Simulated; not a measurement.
**HfH: from a guess to a relaxed structure**

Where does this trial cell of HfH go when cell and atoms are let free?

Computed with an electronic-structure code (DFT PBE, scalar-relativistic, plane waves, PAW, unless a step's input says otherwise).

**1. Starting point**

Symmetry: P4/mmm, No. 123, tetragonal system. The conventional cell has a = 2.828 Å, b = 2.828 Å, c = 3.264 Å, α = 90.00°, β = 90.00°, γ = 90.00°. Hf (site symmetry 4/mmm) is surrounded by 8 H at 2.58 Å and 4 Hf at 2.83 Å. H (site symmetry 4/mmm) has 8 Hf at 2.58 Å as nearest neighbours.

Coordinates:

```
CELL_PARAMETERS angstrom
2.82821 0.00000 0.00000
0.00000 2.82821 0.00000
0.00000 0.00000 3.26414
ATOMIC_POSITIONS crystal
Hf 0.50000 0.50000 0.50000
H 0.00000 0.00000 0.00000
```

Recipe of the guess: species swapped into a database cell of ZnPd (P4/mmm, No. 123), with Hf on the Zn sites and H on the Pd sites. The dimensions are guesses.

**2. Probe: one point on a coarse mesh**

input.yaml

```yaml
crystal:
  lattice:
    - [2.82821137, 0.0, 0.0]
    - [0.0, 2.82821137, 0.0]
    - [0.0, 0.0, 3.26414127]
  atoms:
    - { symbol: Hf, position: [0.5, 0.5, 0.5] }
    - { symbol: H, position: [0.0, 0.0, 0.0] }
basis:
  ecutwfc: 420
kpoints:
  mp_grid: { grid: [6, 6, 6] }
hamiltonian:
  xc: pbe
scf:
  occupations: { method: gaussian, width: 0.1 }
  lower_state_search: "off"
output:
  forces: true
  stress: true
  eigenvalues: true
```

Command:

```bash
$ dft run input.yaml --threads 1 --pin off --max-ram 2560MiB --backend cpu --events-out ev --progress --plain --runs-dir out
```

Output (excerpt; [...] marks lines left out):

```text
[...]
SCF converged after 6 iterations
Free energy (F): -15736.184647 eV
[...]
E sigma→0 (E₀):  -15736.178097 eV
Entropy (-TS):   -0.013102 eV (-6.551 meV/atom)
Fermi energy:    17.354518 eV
[...]
--- Forces (eV/Å), atoms counted from 1 ---
  atom   1  Hf    -0.00000000    -0.00000000     0.00000000
  atom   2  H      0.00000000     0.00000000     0.00000000
[...]
--- Stress (GPa, compression-positive) ---
        7.873756       0.000000       0.000000
        0.000000       7.873756       0.000000
        0.000000       0.000000     -22.371442
  P = ⅓ Tr σ = -2.2080 GPa (-22.080 kbar)
--- Band table (eV; the first three rows and the last of 40) ---
  k-point 0: bands = ["-44.5125", "-13.1238", "-12.6192", "-12.6192", "5.5437", "5.5710", "5.5710", "5.5715", "5.5889", "5.6435", "5.6435", "8.3916", "15.5685", "15.6835", "22.9747", "22.9747", "23.7612", "24.2698"]
[...]
```

Run time: 1.2 s. Hardware: 1 thread of Arm Neoverse V1, shared host; peak memory 0.28 GiB.

The probe gives pressure -2.2 GPa, largest force 0.00 eV/Å, gap on this mesh none (metal). The coarse relaxation is skipped.

**3. Final relaxation**

input.yaml, as its differences from that of step 2:

```diff
@@ -11,3 +11,3 @@
 kpoints:
-  mp_grid: { grid: [6, 6, 6] }
+  mp_grid: { grid: [20, 20, 18] }
 hamiltonian:
@@ -16,3 +16,2 @@
   occupations: { method: gaussian, width: 0.1 }
-  lower_state_search: "off"
 output:
@@ -21 +20,10 @@
   eigenvalues: true
+  write_density: true
+  write_potential: true
+  elf: true
+  volumetric_format: npy
+relax:
+  adjacent_minimum: "off"
+  f_tol: 0.01
+  max_steps: 80
+  cell: { stress_tol: 0.05 }
```

Command:

```bash
$ dft run input.yaml --threads 1 --pin off --max-ram 2560MiB --backend cpu --events-out ev --progress --plain --runs-dir out
```

Output:

```text
Warning: RAYON_NUM_THREADS=1 ignored (pool sized by the plan → 1); use --threads N
Engine: dft, aarch64-unknown-linux-gnu
Pseudopotentials: kind: paw
Pseudopotential: Hf, paw, valence charge 26, recommended cutoff 420 eV (normal), Hf.paw
Pseudopotential: H, paw, valence charge 1, recommended cutoff 420 eV (normal), H.paw
Functional definition: PBE
  parameter kappa = 0.804
  parameter beta = 0.06672455060314922
  exchange = pbe_x(kappa = kappa, mu = beta*pi^2/3)
  correlation = pbe_c(beta = beta)
Crystal: 2 atoms, lattice volume = 26.109 Å³
Basis set: ecut = 420 eV, 511 PW (Γ), exchange–correlation on 40×40×48 points (8 copies of the dense FFT grid, shifted against one another)
Bands: 18, of which v1, the nominal top of the filled ones, is band 14 counted from 1 (13 counted from 0)
Symmetry: 16 space group operations
Space group: P4/mmm (ITA 123), of the structure as read, at distance tolerance 3.0e-5 Å
k-points: 660 of 7200
Non-local potential: Hf, projectors of the file, l = 0: 3, l = 1: 2, l = 2: 2, l = 3: 3
Non-local potential: H, projectors of the file, l = 0: 2, l = 1: 1
PAW form: soft (Blöchl's): semilocal exchange-correlation on the pseudo side does not see the compensation charge
PAW one-centre angular grid: Hf, 590 points (default); XC on 64 Gauss nodes
PAW one-centre angular grid: H, 110 points (default); XC on 64 Gauss nodes
Initial density: superposition of atomic densities (neutral atoms: chi_scale 0, normalization atom), corrected by the library's trained network
Initial wavefunctions: pseudopotential atomic-orbital guess
Functional: x = pbe(κ = 0.804, μ = 0.2195149727645171), c = pbe(β = 0.06672455060314922)
SCF iter   1: F=—  HF=-15736.217609 eV  |F-HF|=—  |Δ(HF+E_count)|=         —  Δρ=4.50e-3  dr2=5.31e-3  ethr=1.77e-3  ⟨swp⟩=4.5  Hψ=48289  notcnv=0
preconditioner: auto → none  [metal: Δε(μ)=0.010 eV  Ē_g=18.187 eV  σ=0.100 eV  W_gap=0.06  n_scr=6 (ndim 8)  ℏωp=36.3 eV  f_vac=0.000  D(μ)=0.88/eV (n_scr^D=6)  sad-step TF]
SCF iter   2: F=—  HF=-15736.216872 eV  |F-HF|=—  |Δ(HF+E_count)|=   7.37e-4  Δρ=2.80e-3  dr2=2.22e-3  ethr=1.97e-5  ⟨swp⟩=1.2  Hψ=17419  notcnv=0
SCF iter   3: F=—  HF=-15736.216487 eV  |F-HF|=—  |Δ(HF+E_count)|=   3.85e-4  Δρ=2.50e-4  dr2=7.89e-6  ethr=8.22e-6  ⟨swp⟩=2.0  Hψ=13355  notcnv=0
SCF iter   4: F=—  HF=-15736.216509 eV  |F-HF|=—  |Δ(HF+E_count)|=   2.17e-5  Δρ=7.81e-5  dr2=1.77e-6  ethr=2.92e-8  ⟨swp⟩=2.0  Hψ=20730  notcnv=0  defer=2
SCF iter   5: F=—  HF=-15736.216508 eV  |F-HF|=—  |Δ(HF+E_count)|=   4.89e-7  Δρ=3.98e-5  dr2=4.59e-7  ethr=6.57e-9  ⟨swp⟩=2.0  Hψ=20705  notcnv=0  defer=1
SCF iter   6: F=-15736.216508 eV  HF=-15736.216508 eV  |F-HF|=1.17e-7  |Δ(HF+E_count)|=   4.25e-7  Δρ=1.31e-5  dr2=5.77e-8  ethr=3.70e-10  ⟨swp⟩=6.8  Hψ=78842  notcnv=0
the search or the solves at the SCF's close seem to have found levels that the self-consistency loop had missed (the run counts 1). By its estimate they hold under 1e-12 electrons; where the run keeps them, the occupations were computed again with them
SCF 1 converged in 6 iterations: F = -15736.216508 eV  dr2 = 5.77e-8
relax step   1: F+E_penalty+E_count = -15736.21650772 eV  Δ(F+E_penalty+E_count) = +0.000e0 eV  max|allowed force component| = 3.353e-30 eV/Å  Δτ_max = 0.0000 Å  P = -3.223 GPa  Ω = 26.109 Å³  (6 SCF iters, dr2 threshold 1.00e-7 eV, accepted)
Crystal: 2 atoms, lattice volume = 25.478 Å³
Basis set: ecut = 420 eV, 487 PW (Γ), exchange–correlation on 40×40×48 points (8 copies of the dense FFT grid, shifted against one another)
Initial density: handed on by an earlier stage of this run
Initial wavefunctions: those handed on with the density
iter 1 solved again at ethr=8.87e-5 eV; its pass at ethr=3.10e-3 eV (dr2=2.40e-2 eV) is discarded
SCF iter   1: F=—  HF=-15736.394858 eV  |F-HF|=—  |Δ(HF+E_count)|=         —  Δρ=8.08e-3  dr2=2.42e-2  ethr=8.87e-5  ⟨swp⟩=1.3  Hψ=82304  notcnv=0
preconditioner: auto → none  [metal: Δε(μ)=0.005 eV  Ē_g=18.229 eV  σ=0.100 eV  W_gap=0.03  n_scr=6 (ndim 8)  ℏωp=36.8 eV  f_vac=0.000  D(μ)=0.96/eV (n_scr^D=6)]
SCF iter   2: F=—  HF=-15736.386499 eV  |F-HF|=—  |Δ(HF+E_count)|=   8.36e-3  Δρ=2.39e-3  dr2=7.88e-4  ethr=8.87e-5  ⟨swp⟩=2.0  Hψ=13550  notcnv=0
SCF iter   3: F=—  HF=-15736.386450 eV  |F-HF|=—  |Δ(HF+E_count)|=   4.92e-5  Δρ=8.20e-4  dr2=5.03e-5  ethr=2.92e-6  ⟨swp⟩=2.0  Hψ=20729  notcnv=0
SCF iter   4: F=—  HF=-15736.386476 eV  |F-HF|=—  |Δ(HF+E_count)|=   2.61e-5  Δρ=3.19e-4  dr2=9.61e-6  ethr=1.86e-7  ⟨swp⟩=2.0  Hψ=20772  notcnv=0
SCF iter   5: F=—  HF=-15736.386477 eV  |F-HF|=—  |Δ(HF+E_count)|=   1.22e-6  Δρ=5.85e-5  dr2=3.56e-7  ethr=3.56e-8  ⟨swp⟩=2.0  Hψ=20478  notcnv=0
SCF iter   6: F=-15736.386477 eV  HF=-15736.386477 eV  |F-HF|=1.27e-8  |Δ(HF+E_count)|=   7.62e-8  Δρ=1.76e-5  dr2=3.06e-8  ethr=7.41e-10  ⟨swp⟩=11.9  Hψ=106916  notcnv=0
the search or the solves at the SCF's close seem to have found levels that the self-consistency loop had missed (the run counts 1). By its estimate they hold under 1e-12 electrons; where the run keeps them, the occupations were computed again with them
SCF 2 converged in 6 iterations: F = -15736.386477 eV  dr2 = 3.06e-8
  Residual-converged pass: ⟨swp⟩=1.0  Hψ=14529  notcnv=0  max |occ|·‖R‖ = 7.1e-9 eV (tolerance 1.0e-8 eV)  dr2=3.06e-8  dr2_onsite=1.36e-8  max |Δocc| = 4.7e-10
relax step   2: F+E_penalty+E_count = -15736.38647749 eV  Δ(F+E_penalty+E_count) = -1.700e-1 eV  max|allowed force component| = 3.328e-30 eV/Å  Δτ_max = 0.0000 Å  P = -2.824 GPa  Ω = 25.478 Å³  energy of the carried Pulay correction = +3.701e-4 eV  (6 SCF iters, dr2 threshold 2.00e-7 eV, accepted)
Crystal: 2 atoms, lattice volume = 24.539 Å³
Basis set: ecut = 420 eV, 461 PW (Γ), exchange–correlation on 40×40×48 points (8 copies of the dense FFT grid, shifted against one another)
iter 1 solved again at ethr=8.39e-5 eV; its pass at ethr=3.10e-3 eV (dr2=2.27e-2 eV) is discarded
SCF iter   1: F=—  HF=-15736.477576 eV  |F-HF|=—  |Δ(HF+E_count)|=         —  Δρ=8.32e-3  dr2=2.33e-2  ethr=8.39e-5  ⟨swp⟩=1.7  Hψ=86355  notcnv=0
preconditioner: auto → none  [metal: Δε(μ)=0.012 eV  Ē_g=18.316 eV  σ=0.100 eV  W_gap=0.07  n_scr=6 (ndim 8)  ℏωp=37.5 eV  f_vac=0.000  D(μ)=0.99/eV (n_scr^D=6)]
SCF iter   2: F=—  HF=-15736.469447 eV  |F-HF|=—  |Δ(HF+E_count)|=   8.13e-3  Δρ=2.44e-3  dr2=7.91e-4  ethr=8.39e-5  ⟨swp⟩=2.3  Hψ=16641  notcnv=0
SCF iter   3: F=—  HF=-15736.469390 eV  |F-HF|=—  |Δ(HF+E_count)|=   5.68e-5  Δρ=7.95e-4  dr2=4.29e-5  ethr=2.93e-6  ⟨swp⟩=2.0  Hψ=20025  notcnv=0
SCF iter   4: F=—  HF=-15736.469427 eV  |F-HF|=—  |Δ(HF+E_count)|=   3.71e-5  Δρ=3.07e-4  dr2=8.91e-6  ethr=1.59e-7  ⟨swp⟩=2.5  Hψ=23014  notcnv=0
SCF iter   5: F=—  HF=-15736.469430 eV  |F-HF|=—  |Δ(HF+E_count)|=   3.23e-6  Δρ=4.50e-5  dr2=3.34e-7  ethr=3.30e-8  ⟨swp⟩=2.6  Hψ=24137  notcnv=0
SCF iter   6: F=-15736.469430 eV  HF=-15736.469430 eV  |F-HF|=1.53e-9  |Δ(HF+E_count)|=   4.14e-7  Δρ=1.30e-5  dr2=1.90e-8  ethr=7.41e-10  ⟨swp⟩=12.9  Hψ=122796  notcnv=0
SCF 3 converged in 6 iterations: F = -15736.469430 eV  dr2 = 1.90e-8
  Residual-converged pass: ⟨swp⟩=1.0  Hψ=14534  notcnv=0  max |occ|·‖R‖ = 7.1e-9 eV (tolerance 1.0e-8 eV)  dr2=1.90e-8  dr2_onsite=1.02e-8  max |Δocc| = 4.1e-11
relax step   3: F+E_penalty+E_count = -15736.46942999 eV  Δ(F+E_penalty+E_count) = -8.295e-2 eV  max|allowed force component| = 2.182e-28 eV/Å  Δτ_max = 0.0000 Å  P = +0.056 GPa  Ω = 24.539 Å³  energy of the carried Pulay correction = +9.616e-4 eV  (6 SCF iters, dr2 threshold 2.00e-7 eV, accepted)
Crystal: 2 atoms, lattice volume = 24.567 Å³
iter 1 solved again at ethr=1.59e-5 eV; its pass at ethr=3.10e-3 eV (dr2=4.30e-3 eV) is discarded
SCF iter   1: F=—  HF=-15736.475870 eV  |F-HF|=—  |Δ(HF+E_count)|=         —  Δρ=3.56e-3  dr2=4.45e-3  ethr=1.59e-5  ⟨swp⟩=2.4  Hψ=84131  notcnv=0
preconditioner: auto → none  [metal: Δε(μ)=0.010 eV  Ē_g=18.351 eV  σ=0.100 eV  W_gap=0.06  n_scr=6 (ndim 8)  ℏωp=37.5 eV  f_vac=0.000  D(μ)=1.06/eV (n_scr^D=6)]
SCF iter   2: F=—  HF=-15736.474368 eV  |F-HF|=—  |Δ(HF+E_count)|=   1.50e-3  Δρ=1.04e-3  dr2=1.49e-4  ethr=1.59e-5  ⟨swp⟩=2.3  Hψ=16268  notcnv=0
SCF iter   3: F=—  HF=-15736.474387 eV  |F-HF|=—  |Δ(HF+E_count)|=   1.93e-5  Δρ=3.35e-4  dr2=8.27e-6  ethr=5.52e-7  ⟨swp⟩=2.0  Hψ=18710  notcnv=0
SCF iter   4: F=—  HF=-15736.474388 eV  |F-HF|=—  |Δ(HF+E_count)|=   1.33e-6  Δρ=5.52e-5  dr2=7.09e-7  ethr=3.06e-8  ⟨swp⟩=2.2  Hψ=20933  notcnv=0
SCF iter   5: F=-15736.474388 eV  HF=-15736.474388 eV  |F-HF|=2.63e-8  |Δ(HF+E_count)|=   1.96e-7  Δρ=1.98e-5  dr2=5.49e-8  ethr=7.41e-10  ⟨swp⟩=12.7  Hψ=107914  notcnv=0
SCF 4 converged in 5 iterations: F = -15736.474388 eV  dr2 = 5.49e-8
  Residual-converged pass: ⟨swp⟩=1.0  Hψ=14529  notcnv=0  max |occ|·‖R‖ = 7.1e-9 eV (tolerance 1.0e-8 eV)  dr2=5.49e-8  dr2_onsite=3.09e-8  max |Δocc| = 6.7e-10
relax step   4: F+E_penalty+E_count = -15736.47438812 eV  Δ(F+E_penalty+E_count) = -4.958e-3 eV  max|allowed force component| = 2.153e-28 eV/Å  Δτ_max = 0.0000 Å  P = -0.143 GPa  Ω = 24.567 Å³  energy of the carried Pulay correction = +9.298e-4 eV  (5 SCF iters, dr2 threshold 2.00e-7 eV, accepted)
Crystal: 2 atoms, lattice volume = 24.528 Å³
iter 1 solved again at ethr=3.93e-7 eV; its pass at ethr=3.10e-3 eV (dr2=1.06e-4 eV) is discarded
SCF iter   1: F=—  HF=-15736.474669 eV  |F-HF|=—  |Δ(HF+E_count)|=         —  Δρ=5.95e-4  dr2=1.23e-4  ethr=3.93e-7  ⟨swp⟩=4.0  Hψ=79901  notcnv=0
preconditioner: auto → none  [metal: Δε(μ)=0.002 eV  Ē_g=18.351 eV  σ=0.100 eV  W_gap=0.01  n_scr=6 (ndim 8)  ℏωp=37.5 eV  f_vac=0.000  D(μ)=1.08/eV (n_scr^D=6)]
SCF iter   2: F=—  HF=-15736.474650 eV  |F-HF|=—  |Δ(HF+E_count)|=   1.99e-5  Δρ=1.87e-4  dr2=4.35e-6  ethr=3.93e-7  ⟨swp⟩=2.0  Hψ=13987  notcnv=0
SCF iter   3: F=—  HF=-15736.474648 eV  |F-HF|=—  |Δ(HF+E_count)|=   1.15e-6  Δρ=4.72e-5  dr2=1.90e-7  ethr=7.41e-10  ⟨swp⟩=14.0  Hψ=128940  notcnv=0
SCF iter   4: F=-15736.474648 eV  HF=-15736.474648 eV  |F-HF|=4.30e-8  |Δ(HF+E_count)|=   3.35e-8  Δρ=1.94e-5  dr2=4.61e-8  ethr=7.02e-10  ⟨swp⟩=10.0  Hψ=90829  notcnv=0
SCF 5 converged in 4 iterations: F = -15736.474648 eV  dr2 = 4.61e-8
  Residual-converged pass: ⟨swp⟩=1.0  Hψ=14549  notcnv=0  max |occ|·‖R‖ = 7.1e-9 eV (tolerance 1.0e-8 eV)  dr2=4.61e-8  dr2_onsite=3.46e-8  max |Δocc| = 5.9e-10
relax step   5: F+E_penalty+E_count = -15736.47464845 eV  Δ(F+E_penalty+E_count) = -2.603e-4 eV  max|allowed force component| = 8.894e-29 eV/Å  Δτ_max = 0.0000 Å  P = +0.027 GPa  Ω = 24.528 Å³  energy of the carried Pulay correction = +9.587e-4 eV  (4 SCF iters, dr2 threshold 2.00e-7 eV, accepted)
Basis set: ecut = 420 eV, 461 PW (Γ), exchange–correlation on 40×40×40 points (8 copies of the dense FFT grid, shifted against one another)
Initial wavefunctions: pseudopotential atomic-orbital guess (no wavefunctions were taken with the density)
iter 1 solved again at ethr=3.47e-9 eV; its pass at ethr=3.10e-3 eV (dr2=9.36e-7 eV) is discarded
SCF iter   1: F=—  HF=-15736.474241 eV  |F-HF|=—  |Δ(HF+E_count)|=         —  Δρ=1.81e-4  dr2=5.52e-7  ethr=3.47e-9  ⟨swp⟩=4.0  Hψ=93194  notcnv=0
preconditioner: auto → none  [metal: Δε(μ)=0.007 eV  Ē_g=18.352 eV  σ=0.100 eV  W_gap=0.04  n_scr=6 (ndim 8)  ℏωp=37.5 eV  f_vac=0.000  D(μ)=1.07/eV (n_scr^D=6)]
SCF iter   2: F=—  HF=-15736.474284 eV  |F-HF|=—  |Δ(HF+E_count)|=   4.36e-5  Δρ=9.98e-5  dr2=4.09e-7  ethr=2.05e-9  ⟨swp⟩=2.6  Hψ=21692  notcnv=0
SCF iter   3: F=—  HF=-15736.474286 eV  |F-HF|=—  |Δ(HF+E_count)|=   2.13e-6  Δρ=5.32e-5  dr2=5.34e-8  ethr=1.52e-9  ⟨swp⟩=2.0  Hψ=20835  notcnv=0
SCF iter   4: F=—  HF=-15736.474287 eV  |F-HF|=—  |Δ(HF+E_count)|=   8.94e-7  Δρ=2.32e-5  dr2=1.08e-8  ethr=1.98e-10  ⟨swp⟩=2.4  Hψ=17737  notcnv=0
SCF iter   5: F=—  HF=-15736.474287 eV  |F-HF|=—  |Δ(HF+E_count)|=   1.96e-7  Δρ=5.59e-6  dr2=6.17e-10  ethr=4.00e-11  ⟨swp⟩=2.0  Hψ=17899  notcnv=0
SCF iter   6: F=-15736.474287 eV  HF=-15736.474287 eV  |F-HF|=1.42e-10  |Δ(HF+E_count)|=   1.17e-8  Δρ=6.28e-7  dr2=9.36e-12  ethr=1.00e-12  ⟨swp⟩=5.3  Hψ=67040  notcnv=0
SCF 6 converged in 6 iterations: F = -15736.474287 eV  dr2 = 9.36e-12
relax step   6: F+E_penalty+E_count = -15736.47428745 eV  Δ(F+E_penalty+E_count) = +3.610e-4 eV  max|allowed force component| = 8.934e-29 eV/Å  Δτ_max = 0.0000 Å  P = -0.001 GPa  Ω = 24.528 Å³  stress off target by 2.09e-2 GPa  SCF on the basis re-selected at this cell (its energy is not comparable with the rows above)  (6 SCF iters)
basis re-selected at this cell: Δ(F+E_penalty+E_count) = +3.610e-4 eV, ΔP = -0.028 GPa vs the last step (what re-selecting the basis moved, of the pressure what is left beyond the Pulay correction that the steps carried, after the strain that the cell walked since its last selection, with what the two solves' SCF thresholds leave and, on support functions, any second-order correction that the steps lacked; it is no measure of the basis error at this ecutwfc). The dense FFT grid was sized anew with the basis: this SCF ran on 20×20×20 points, the steps before it on 20×20×24, so part of this shift can come from that change (see relax.cell in the input reference). This SCF's stress stands 2.09e-2 GPa from its target on what of the cell is left free (relax.cell.stress_tol is 5.00e-2 GPa) and its largest allowed force component is 8.93e-29 eV/Å (relax.f_tol is 1.00e-2 eV/Å): within both
SCF converged after 6 iterations
Free energy (F): -15736.474287 eV
Harris-Foulkes:  -15736.474287 eV  (|F-HF|=1.42e-10)
Internal energy: -15736.468920 eV  (E = F + TS)
E sigma→0 (E₀):  -15736.471604 eV
Entropy (-TS):   -0.005367 eV (-2.684 meV/atom)
Fermi energy:    18.705009 eV
--- Per-component energies (eV) ---
  E_band       = 19.089301
  E_kinetic    = 440.347539
  E_local      = -5344.500518  (includes V_loc(G=0)·N_el)
  E_nonlocal   = -1242.965993
  E_hartree    = 2512.409435
  E_xc         = -309.905861
  E_vxc        = -279.019259  (∫ρ·V_xc dr)
  E_paw        = -6928.626594  (= ΣΔE_a)
  E_vpaw       = 1420.409511  (= ΣTr[D̂ρ^β])
  E_aug_tail   = -0.000913  (compensation charges beyond the density's cutoff)
  E_ewald      = -4863.226015
  E_smearing   = -0.005367  (= −TS)
  E_closure    = -0.000000  (closes the sum)
  Σ components = -15736.474287   (vs F -15736.474287, Δ=0.00e0)
--- Forces (eV/Å), atoms counted from 1 ---
  atom   1  Hf     0.00000000    -0.00000000    -0.00000000
  atom   2  H      0.00000000     0.00000000     0.00000000
  max |Σ_I F_I| component: 1.75e-28 eV/Å
--- Stress (GPa, compression-positive) ---
        0.009019       0.000000       0.000000
        0.000000       0.009019       0.000000
        0.000000       0.000000      -0.020852
  P = ⅓ Tr σ = -0.0009 GPa (-0.009 kbar)
--- Band table (eV; the first three rows and the last of 660) ---
  k-point 0: bands = ["-43.0946", "-11.3637", "-11.3635", "-11.3635", "6.9764", "6.9765", "6.9765", "7.0055", "7.0343", "7.0343", "7.0345", "9.2765", "16.9230", "16.9237", "24.9410", "24.9410", "24.9426", "25.4465"]
  k-point 1: bands = ["-43.0928", "-11.3954", "-11.3609", "-11.3609", "6.9755", "6.9775", "6.9775", "7.0051", "7.0310", "7.0351", "7.0351", "9.3517", "16.9488", "16.9936", "24.7270", "24.7270", "24.9545", "25.1662"]
  k-point 2: bands = ["-43.0873", "-11.4860", "-11.3532", "-11.3532", "6.9729", "6.9801", "6.9801", "7.0039", "7.0213", "7.0374", "7.0374", "9.5725", "17.0241", "17.1771", "24.2009", "24.2009", "24.5355", "24.9892"]
  k-point 659: bands = ["-42.9111", "-12.0721", "-12.0721", "-12.0705", "6.9238", "6.9940", "6.9940", "6.9943", "7.0346", "7.0346", "7.0346", "16.2227", "16.5452", "16.5477", "16.5477", "27.5684", "27.5708", "28.0849"]
--- Relaxed structure (5 steps of the walk, 5 accepted, 1 SCFs on fresh bases) ---
  F+E_penalty+E_count = -15736.47428745 eV   max|allowed force component| = 8.934e-29 eV/Å   (the final SCF, on the basis selected at the relaxed cell)
  cell:  # Å, volume = 24.5276 Å³
    - [2.9053030721851316, 0.0, 0.0]
    - [0.0, 2.9053030721851316, 0.0]
    - [0.0, 0.0, 2.905842343354118]
  atoms:
    - { symbol: Hf, position: [0.49999999999999994, 0.49999999999999994, 0.5] }
    - { symbol: H, position: [1.1172180582140539e-35, 2.1280343965981978e-36, 0.0] }
```

Run time: 2.2 min. Hardware: 1 thread of Arm Neoverse V1, shared host; peak memory 0.56 GiB.

Relaxation path:

| step | E - E(step 1) (eV/cell) | largest force component (eV/Å) | pressure (GPa) | volume (Å³) |
| --- | --- | --- | --- | --- |
| 1 | 0.0000 | 0.0000 | -3.22 | 26.11 |
| 2 | -0.1700 | 0.0000 | -2.82 | 25.48 |
| 3 | -0.2529 | 0.0000 | 0.06 | 24.54 |
| 4 | -0.2579 | 0.0000 | -0.14 | 24.57 |
| 5 | -0.2581 | 0.0000 | 0.03 | 24.53 |
| 6 | -0.2578 | 0.0000 | 0.00 | 24.53 |

Step 1 is the start. Step 6 repeats the geometry before it on a plane-wave basis chosen anew for that cell, so its energy need not be comparable with the rows above.

|  | before | after | change |
| --- | --- | --- | --- |
| a (Å) | 2.828 | 2.905 | +2.7 % |
| b (Å) | 2.828 | 2.905 | +2.7 % |
| c (Å) | 3.264 | 2.906 | -11.0 % |
| volume (Å³/atom) | 13.05 | 12.26 | -6.1 % |
| shortest distance (Å) | 2.581 | 2.516 | -2.5 % |
| space group (0.01 Å) | P4/mmm | Pm-3m | changed |

Density in a lattice plane of the grid's cell (edges 2.91 and 2.91 Å, at 0.000 of the third edge), which holds H.

Ten even steps from ' ' (0.15 e/Å³) to '@' (1.50 e/Å³):
```
##**==--::..                          ..::--==**
++==--::..                              ..::--==
::::::....                              ....::::
......                                      ....
                                                
                                                
                                                
                                                
                      ......                    
                      ......                    
                      ......                    
                                                
                                                
                                                
                                                
......                                      ....
::::::....                              ....::::
++==--::..                              ..::--==
##**==--::..                          ..::--==**
@@%%++--::..                          ..::--++%%
```
Columns run along the first of these edges and rows up along the second, over one cell in 24 and 20 even steps from the bottom left corner. Atoms in the plane (fractional): H at (0.00, 0.00).

ELF in the same plane.

Ten even steps from ' ' (0.30) to '@' (1.00):
```
@@@@@@@@%%**==--..................--==**%%@@@@@@
@@@@@@%%##++--::....          ....::--++##%%@@@@
%%%%%%##++==::..                  ..::==++##%%%%
####**++==::..                      ..::==++**##
======--::..                          ..::--====
--::::....                              ....::::
......                                      ....
....                                          ..
......                ......                ....
......              ..........              ....
......                ......                ....
....                                          ..
......                                      ....
--::::....                              ....::::
======--::..                          ..::--====
####**++==::..                      ..::==++**##
%%%%%%##++==::..                  ..::==++##%%%%
@@@@@@%%##++--::....          ....::--++##%%@@@@
@@@@@@@@%%**==--..................--==**%%@@@@@@
@@@@@@@@%%**==--..................--==**%%@@@@@@
```
Columns run along the first of these edges and rows up along the second, over one cell in 24 and 20 even steps from the bottom left corner. Atoms in the plane (fractional): H at (0.00, 0.00).

Both are smooth fields of the valence electrons: close to the nuclei they are not physical.

Maxima of ELF outside the ion cores: 1.00 at H.

(Part 1 of 2 ends here.)
